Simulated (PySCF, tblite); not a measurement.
# CH₁₁GeNSi₂: geometry, infrared bands and NMR shifts

Aim: predict the infrared bands and NMR shifts of CH₁₁GeNSi₂ (`[CH3][GeH2][SiH2]N[SiH3]`).

The runs use tblite 0.8.0 and PySCF 2.14.0, with density-fitted response routines of our own; the level of theory stands in each step. All values are computed, except where a source is named. Atoms count from 0, in the outputs and in this text.

**1. The molecule as given**

16 atoms, charge 0, multiplicity 1; geometry from: force field or distance geometry start.

Bonds of the start (Å): C0–Ge1 1.95, Ge1–Si2 2.29, Si2–N3 1.80, N3–Si4 1.81, C0–H5 1.11, C0–H6 1.11, C0–H7 1.11, Ge1–H8 1.55, Ge1–H9 1.56, Si2–H10 1.48, Si2–H11 1.47, N3–H12 1.03, Si4–H13 1.46, Si4–H14 1.46, Si4–H15 1.47.

**2. Geometry optimisation with GFN2-xTB**

What the job is given:

```
{"job": {"kind": "relax", "xc": "GFN2-xTB", "basis": "xTB"}, "charge": 0, "multiplicity": 1}
C      2.372900     0.460100     0.605600
Ge     1.380900    -0.912000    -0.360600
Si    -0.418100     0.048200    -1.411600
N     -1.332900     1.096800    -0.275600
Si    -2.204600     0.019600     0.884900
H      2.714100     1.229000    -0.115000
H      1.695500     0.940400     1.349400
H      3.240000     0.012800     1.127900
H      2.315900    -1.587300    -1.398700
H      0.881000    -1.983300     0.661200
H     -1.307200    -0.994500    -1.969000
H      0.066000     0.881900    -2.517700
H     -2.066500     1.588800    -0.814400
H     -3.038000     0.841600     1.760200
H     -1.241200    -0.718300     1.698200
H     -3.065500    -0.914700     0.149700
```

Command:

```sh
> OMP_NUM_THREADS=1 python probes_run.py task.json out
```

The driver reads the jobs from task.json and runs them one after another.

**Question.** This job is followed by: GFN2-xTB harmonic vibrations, gas phase; GIAO PBE0/pcSseg-1 NMR shielding, non-relativistic, gas phase. Predict these results of the whole session: strongest single infrared mode (GFN2-xTB); zero-point energy (GFN2-xTB); ¹³C shifts against TMS (PBE0/pcSseg-1); ¹H shifts against TMS (PBE0/pcSseg-1, means over atoms taken as alike); ⁷³Ge shifts against GeMe4 (PBE0/pcSseg-1); ²⁹Si shifts against TMS (PBE0/pcSseg-1); ¹⁵N shifts against NH3 (PBE0/pcSseg-1); surface potential, least and greatest.

The runs gave:

```
                                                              quantity                              value
                             strongest single infrared mode (GFN2-xTB)              1925 cm⁻¹, 650 km/mol
                                          zero-point energy (GFN2-xTB)                      66.7 kcal/mol
                                ¹³C shifts against TMS (PBE0/pcSseg-1)                           -8.3 ppm
¹H shifts against TMS (PBE0/pcSseg-1, means over atoms taken as alike)  5.21, 4.77, 3.77, 0.44, -0.75 ppm
                             ⁷³Ge shifts against GeMe4 (PBE0/pcSseg-1)                           -279 ppm
                               ²⁹Si shifts against TMS (PBE0/pcSseg-1)                   -42.0, -54.4 ppm
                                ¹⁵N shifts against NH3 (PBE0/pcSseg-1)                           -7.4 ppm
                                 surface potential, least and greatest                 -0.57 V and 1.52 V
```

**Reading.** Over 111 steps the energy fell by 0.505 eV; of the close pairs, N3–Si4 changed most, 1.807 to 1.733 Å. The lowest mode is slightly imaginary (8i cm⁻¹), a soft motion within the noise of the Hessian, so the minimum is not strictly shown. The strongest single mode, at 1925 cm⁻¹, moves mainly H9 and H8. GFN2-xTB is a fitted tight-binding method: band positions and strengths are rough. Its intensities can rank the bands wrongly. At PBE0/pcSseg-1: Shielding is most anisotropic at Ge1 (span 198 ppm, paramagnetic term -1149 ppm). Spin-orbit coupling is left out, which matters for shieldings and couplings at and beside the heavy atoms.

Wall times with 16 atoms in the input: PBE0/pcSseg-1 NMR shielding in PySCF, 42 s, on one thread of Arm Neoverse V1. Time covers all that its run computed. The hosts were shared with other jobs, which can slow a run.
